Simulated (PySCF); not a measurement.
# C6H6FP: a tour of settings, part 2 of 2

PySCF 2.14.0. Atoms count from 0. The steps go on from the part before.

## (5) Shielding tensors: LDA/pcSseg-1

Job settings and geometry (Å):

```
{"job": {"kind": "nmr", "xc": "LDA", "basis": "pcSseg-1", "pop": true, "scf": {"conv": 1e-11}}, "charge": 0, "multiplicity": 1}
C     -2.073702    -0.400721    -0.063892
C     -0.635443     0.024259    -0.004471
C      0.356512    -0.951623    -0.003201
C      1.708110    -0.659409     0.031160
C      2.183137     0.633077     0.065834
F      3.530072     0.793057     0.102919
P      1.243172     2.096536     0.069970
C     -0.329642     1.373195     0.024153
H     -2.215557    -1.356115     0.435526
H     -2.381518    -0.513729    -1.103817
H     -2.719910     0.339946     0.400294
H      0.058211    -1.989959    -0.028327
H      2.431373    -1.463393     0.033351
H     -1.155492     2.074407     0.018334
```

Level: GIAO LDA/pcSseg-1 NMR shielding, non-relativistic, gas phase.

The log of the run:

```text
final grid: 123016 points
cycle   1  E = -669.2728588071  dE =  1.028e+00  |g| = 6.526e-01  |ddm| = 3.869e+00
cycle   2  E = -668.9905435491  dE =  2.823e-01  |g| = 1.197e+00  |ddm| = 1.586e+00
cycle   3  E = -669.3351077572  dE = -3.446e-01  |g| = 3.335e-01  |ddm| = 1.505e+00
cycle   4  E = -669.3723721044  dE = -3.726e-02  |g| = 7.158e-02  |ddm| = 4.866e-01
cycle   5  E = -669.3728499034  dE = -4.778e-04  |g| = 4.973e-02  |ddm| = 1.352e-01
cycle   6  E = -669.3734879389  dE = -6.380e-04  |g| = 1.558e-02  |ddm| = 7.169e-02
cycle   7  E = -669.3735394533  dE = -5.151e-05  |g| = 8.220e-03  |ddm| = 2.313e-02
cycle   8  E = -669.3735583623  dE = -1.891e-05  |g| = 1.565e-03  |ddm| = 1.032e-02
cycle   9  E = -669.3735589641  dE = -6.018e-07  |g| = 3.206e-04  |ddm| = 1.825e-03
cycle  10  E = -669.3735589850  dE = -2.087e-08  |g| = 1.478e-04  |ddm| = 4.474e-04
cycle  11  E = -669.3735589893  dE = -4.311e-09  |g| = 7.155e-05  |ddm| = 1.721e-04
cycle  12  E = -669.3735589906  dE = -1.304e-09  |g| = 1.366e-05  |ddm| = 7.281e-05
cycle  13  E = -669.3735589906  dE = -3.456e-11  |g| = 7.154e-06  |ddm| = 1.966e-05
cycle  14  E = -669.3735589906  dE = -1.205e-11  |g| = 1.818e-06  |ddm| = 8.856e-06
cycle  15  E = -669.3735589906  dE = -2.956e-12  |g| = 6.277e-07  |ddm| = 2.889e-06
converged SCF energy = -669.3735589906

GIAO shielding tensors (ppm)
atom      isotropic    diamagn.    paramagn.     s11        s22        s33       span
  0 C      155.568     247.624     -92.056    127.841    150.229    188.633     60.792
  1 C       36.290     260.565    -224.275    -68.042      0.433    176.478    244.520
  2 C       42.159     256.084    -213.925    -51.743     26.895    151.326    203.070
  3 C       53.855     254.711    -200.856    -38.573     42.667    157.471    196.044
  4 C      -31.143     261.675    -292.818   -166.509     12.563     60.517    227.025
  5 F      226.875     473.669    -246.794    125.090    200.996    354.540    229.450
  6 P      105.099     967.377    -862.278   -166.515      0.732    481.081    647.596
  7 C       17.077     261.284    -244.208   -129.277     26.854    153.652    282.929
  8 H       28.850      29.304      -0.455     23.907     28.529     34.113     10.206
  9 H       28.309      28.360      -0.051     25.235     25.673     34.018      8.782
 10 H       28.876      29.108      -0.232     24.006     28.569     34.051     10.045
 11 H       23.756      32.559      -8.802     19.887     23.105     28.277      8.390
 12 H       23.660      29.513      -5.852     20.062     23.844     27.075      7.013
 13 H       22.503      31.709      -9.206     19.160     20.270     28.080      8.920
```

Wall time 27 s (1 thread of Arm Neoverse V1, shared host); peak memory 0.81 GiB.

In short: δ C4 214.5, C7 166.2, C1 147.0, C2 141.2, H13 8.77, H12 7.61 ppm.

## (6) NMR shieldings: PBE0/6-311+G(2d,p)

Settings changed since step 5:

```diff
@@ -1,2 +1,2 @@
-{"job": {"kind": "nmr", "xc": "LDA", "basis": "pcSseg-1", "pop": true, "scf": {"conv": 1e-11}}, "charge": 0, "multiplicity": 1}
+{"job": {"kind": "nmr", "xc": "PBE0", "basis": "6-311+G(2d,p)", "pop": false, "grid": 0, "scf": {"max_cycle": 70}}, "charge": 4, "multiplicity": 1}
 C     -2.073702    -0.400721    -0.063892
```

Level: GIAO PBE0/6-311+G(2d,p) NMR shielding, non-relativistic, gas phase.

The log of the run:

```text
final grid: 12952 points
cycle   1  E = -670.0265068729  dE =  4.222e+00  |g| = 1.069e+00  |ddm| = 6.473e+00
cycle   2  E = -666.6208738894  dE =  3.406e+00  |g| = 3.125e+00  |ddm| = 3.844e+00
cycle   3  E = -670.1842858322  dE = -3.563e+00  |g| = 7.814e-01  |ddm| = 3.175e+00
cycle   4  E = -670.3698878318  dE = -1.856e-01  |g| = 3.755e-01  |ddm| = 1.002e+00
cycle   5  E = -670.3737848065  dE = -3.897e-03  |g| = 2.743e-01  |ddm| = 7.528e-01
cycle   6  E = -670.3966175585  dE = -2.283e-02  |g| = 1.068e-01  |ddm| = 4.411e-01
cycle   7  E = -670.3997909404  dE = -3.173e-03  |g| = 4.309e-02  |ddm| = 1.553e-01
cycle   8  E = -670.4003594281  dE = -5.685e-04  |g| = 1.246e-02  |ddm| = 6.147e-02
cycle   9  E = -670.4004009614  dE = -4.153e-05  |g| = 5.425e-03  |ddm| = 1.526e-02
cycle  10  E = -670.4004145216  dE = -1.356e-05  |g| = 3.599e-03  |ddm| = 1.313e-02
cycle  11  E = -670.4004262374  dE = -1.172e-05  |g| = 2.000e-03  |ddm| = 1.341e-02
cycle  12  E = -670.4004343515  dE = -8.114e-06  |g| = 1.139e-03  |ddm| = 1.254e-02
cycle  13  E = -670.4004402398  dE = -5.888e-06  |g| = 1.056e-03  |ddm| = 9.542e-03
cycle  14  E = -670.4004606101  dE = -2.037e-05  |g| = 1.007e-03  |ddm| = 3.525e-02
cycle  15  E = -670.4004736024  dE = -1.299e-05  |g| = 9.086e-04  |ddm| = 2.455e-02
cycle  16  E = -670.4005102764  dE = -3.667e-05  |g| = 3.035e-03  |ddm| = 1.439e-01
cycle  17  E = -670.4005110044  dE = -7.279e-07  |g| = 2.500e-03  |ddm| = 1.911e-02
cycle  18  E = -670.4004715036  dE =  3.950e-05  |g| = 6.878e-03  |ddm| = 1.056e-01
cycle  19  E = -670.4004921904  dE = -2.069e-05  |g| = 5.377e-03  |ddm| = 2.973e-02
cycle  20  E = -670.4004775572  dE =  1.463e-05  |g| = 6.252e-03  |ddm| = 2.469e-02
cycle  21  E = -670.4004808203  dE = -3.263e-06  |g| = 5.809e-03  |ddm| = 2.909e-03
cycle  22  E = -670.4005116498  dE = -3.083e-05  |g| = 1.291e-03  |ddm| = 1.098e-01
cycle  23  E = -670.4005135769  dE = -1.927e-06  |g| = 8.606e-04  |ddm| = 2.633e-02
cycle  24  E = -670.4005138047  dE = -2.278e-07  |g| = 3.436e-04  |ddm| = 1.773e-03
cycle  25  E = -670.4005138018  dE =  2.908e-09  |g| = 1.269e-04  |ddm| = 3.081e-03
cycle  26  E = -670.4005138569  dE = -5.505e-08  |g| = 7.804e-05  |ddm| = 3.043e-03
cycle  27  E = -670.4005138577  dE = -8.617e-10  |g| = 3.500e-05  |ddm| = 3.058e-04
cycle  28  E = -670.4005138600  dE = -2.209e-09  |g| = 3.935e-05  |ddm| = 2.969e-04
cycle  29  E = -670.4005138646  dE = -4.664e-09  |g| = 1.352e-05  |ddm| = 7.730e-04
cycle  30  E = -670.4005138655  dE = -8.995e-10  |g| = 8.942e-06  |ddm| = 2.970e-04
converged SCF energy = -670.4005138655

GIAO shielding tensors (ppm)
atom      isotropic    diamagn.    paramagn.     s11        s22        s33       span
  0 C       45.995     256.170    -210.175   -266.851     99.192    305.643    572.493
  1 C      -31.511     247.376    -278.887   -334.734     68.098    172.102    506.836
  2 C       14.262     258.777    -244.515   -157.778     37.480    163.083    320.861
  3 C     -275.558     255.209    -530.767   -982.172    -19.223    174.721   1156.893
  4 C       25.509     252.654    -227.145   -151.610     47.180    180.957    332.568
  5 F     -285.800     462.802    -748.602   -818.812   -369.874    331.286   1150.098
  6 P     1930.833     958.280     972.553     30.901    438.399   5323.199   5292.298
  7 C     -503.100     259.533    -762.633  -1521.021   -151.714    163.435   1684.456
  8 H       20.071      26.731      -6.659     11.843     22.080     26.290     14.447
  9 H       25.233      24.989       0.244     20.357     23.303     32.040     11.683
 10 H       26.281      26.698      -0.417     19.201     25.975     33.667     14.466
 11 H       17.862      26.534      -8.673     12.007     18.274     23.303     11.296
 12 H       12.887      22.920     -10.032     -8.601     18.147     29.116     37.718
 13 H        5.077      25.622     -20.545    -38.524     18.559     35.195     73.718
```

Wall time 29 s (1 thread of Arm Neoverse V1, shared host); peak memory 1.1 GiB.

A normal end doesn't make this result sound: the charge was changed to 4, at the geometry of the original; grid level 0 is too coarse. Its HOMO lies at -30.45 eV, against -6.90 eV in step 4 (PBE0/3-21G), a different level, so the two don't compare directly.

## (7) Run by run: NMR shifts

Shifts (ppm) of some atoms, chosen among heavy atoms and hydrogens apart, means over like atoms, with basis size and wall time:

| run | C4 | C7 | C1 | H13 | H8 | F5 | P6 | functions | time |
| --- | --- | --- | --- | --- | --- | --- | --- | --- | --- |
| PBE0/3-21G | 183.7 | 143.9 | 122.0 | 9.11 | 2.84 | -70.4 | 374.3 | 88 | 6.4 s |
| LDA/pcSseg-1 | 214.5 | 166.2 | 147.0 | 8.77 | 2.60 | -94.6 | 507.2 | 173 | 27 s |

## (8) Outcome

This closing draws on all 2 parts.

```
                                                           quantity                                            value
                      largest coupling of the table (B97-2/pcseg-1)                         ¹J(C,F) C4–F5, -242.7 Hz
                                    lowest singlet (OLYP/def2-SVPD)                      4.41 eV (281 nm), f = 0.018
                           brightest single state of those computed                      state 7, 6.09 eV, f = 0.284
                                                     lowest triplet                                          3.18 eV
                                ¹³C shifts against TMS (PBE0/3-21G)      183.7, 143.9, 122.0, 120.0, 110.3, 26.2 ppm
¹H shifts against TMS (PBE0/3-21G, means over atoms taken as alike)                       9.11, 7.56, 7.54, 2.84 ppm
                              ¹⁹F shifts against CFCl3 (PBE0/3-21G)                                        -70.4 ppm
                                ³¹P shifts against PH3 (PBE0/3-21G)                                        374.3 ppm
                                           range of the shift of P6                               374.3 to 507.2 ppm
                                      property runs in this session  5, of which 0 failed and 1 gave unsound results
```

What this shows: Single values in the summary come from the first run of each kind that ended normally (B97-2/pcseg-1; OLYP/def2-SVPD; PBE0/3-21G), which need not be the best level. Of the pairs tabulated at B97-2/pcseg-1, C4–F5 couples most strongly (-242.7 Hz; Fermi contact -236.0 Hz). The first singlet state (HOMO→LUMO 0.43, HOMO−1→LUMO 0.25) lies at 4.41 eV and is weak; of the 25 states computed, the strongest absorption comes from state 7 at 6.09 eV. The lowest triplet lies 1.23 eV below the lowest singlet. States above −ε(HOMO) lie where TDDFT describes them poorly and they hang on the basis; the brightest is among them. At PBE0/3-21G: Shielding is most anisotropic at P6 (span 574 ppm, paramagnetic term -672 ppm). NICS(1)zz of -23 ppm above the planar ring from C1 marks a diatropic (aromatic) ring current. In ppm, P6 moves most: its shift spreads over 132.9 ppm, from 374.3 (PBE0/3-21G) to 507.2 (LDA/pcSseg-1). Couplings from bases without tight functions are rough.
